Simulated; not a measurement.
**Sc2Pt: from a guess to a relaxed structure**

Where does this trial cell of Sc2Pt go when cell and atoms are let free?

Program: an electronic-structure code. Level of theory: DFT PBE, scalar-relativistic, plane waves, PAW. These are calculated values, not measurements.

### Step 1. Starting point

It takes space group P4/mmm (No. 123, tetragonal). The conventional cell has a = 3.329 Å, b = 3.329 Å, c = 5.051 Å, α = 90.00°, β = 90.00°, γ = 90.00°. Sc (site symmetry 4/mmm) has 2 Pt at 2.53 Å as nearest neighbours. Around Sc (site symmetry 4/mmm) lie 4 Pt at 2.35 Å. Pt (site symmetry 4/mmm) has 6 Sc at 2.35 to 2.53 Å as nearest neighbours.

As a file:

```
Sc Pt
1.0
     3.32869    0.00000    0.00000
     0.00000    3.32869    0.00000
     0.00000    0.00000    5.05147
Sc Pt
2 1
Direct
  0.00000 0.00000 0.00000
  0.50000 0.50000 0.50000
  0.00000 0.00000 0.50000
```

A structure generator made this guess: random cell by space group and Wyckoff sites (P4/mmm, No. 123). Its size is a rough estimate.

### Step 2. The guess as it stands, on a coarse mesh

The input, input.yaml:

```yaml
crystal:
  lattice:
    - [3.32869054, 0.0, 0.0]
    - [0.0, 3.32869054, 0.0]
    - [0.0, 0.0, 5.05147281]
  atoms:
    - { symbol: Sc, position: [0.0, 0.0, 0.0] }
    - { symbol: Sc, position: [0.5, 0.5, 0.5] }
    - { symbol: Pt, position: [0.0, 0.0, 0.5] }
basis:
  ecutwfc: 420
kpoints:
  mp_grid: { grid: [6, 6, 4] }
hamiltonian:
  xc: pbe
scf:
  occupations: { method: gaussian, width: 0.1 }
  lower_state_search: "off"
output:
  forces: true
  stress: true
  eigenvalues: true
```

The run is started by

```bash
> dft run input.yaml --threads 1 --pin off --max-ram 2560MiB --backend cpu --events-out ev --progress --plain --runs-dir out
```

What it wrote (excerpt; [...] marks lines left out):

```text
[...]
SCF converged after 8 iterations
Free energy (F): -16794.434406 eV
[...]
E sigma→0 (E₀):  -16794.425584 eV
Entropy (-TS):   -0.017644 eV (-5.881 meV/atom)
Fermi energy:    15.192728 eV
[...]
--- Forces (eV/Å), atoms counted from 1 ---
  atom   1  Sc    -0.00000000     0.00000000     0.00000000
  atom   2  Sc     0.00000000     0.00000000     0.00000000
  atom   3  Pt     0.00000000     0.00000000     0.00000000
[...]
--- Stress (GPa, compression-positive) ---
       47.177388       0.000000       0.000000
        0.000000      47.177388       0.000000
        0.000000       0.000000      24.743846
  P = ⅓ Tr σ = 39.6995 GPa (396.995 kbar)
--- Band table (eV; the first three rows and the last of 30) ---
  k-point 0: bands = ["-84.4484", "-38.8178", "-38.8178", "-38.6967", "-34.6691", "-33.8206", "-13.3129", "-13.2472", "-13.2472", "-12.5701", "-12.5701", "-12.3754", "7.5611", "7.8104", "8.9736", "9.2581", "10.4147", "10.4147", "12.8962", "14.8756", "15.3450", "17.9688", "17.9688", "17.9903"]
[...]
```

It took 2.5 s on 1 thread of Arm Neoverse V1, shared host; peak memory 0.33 GiB.

Read-out: pressure 39.7 GPa, largest force 0.00 eV/Å, gap on this mesh none (metal). A cheap, loose relaxation comes first.

[end of part 1 of 3]
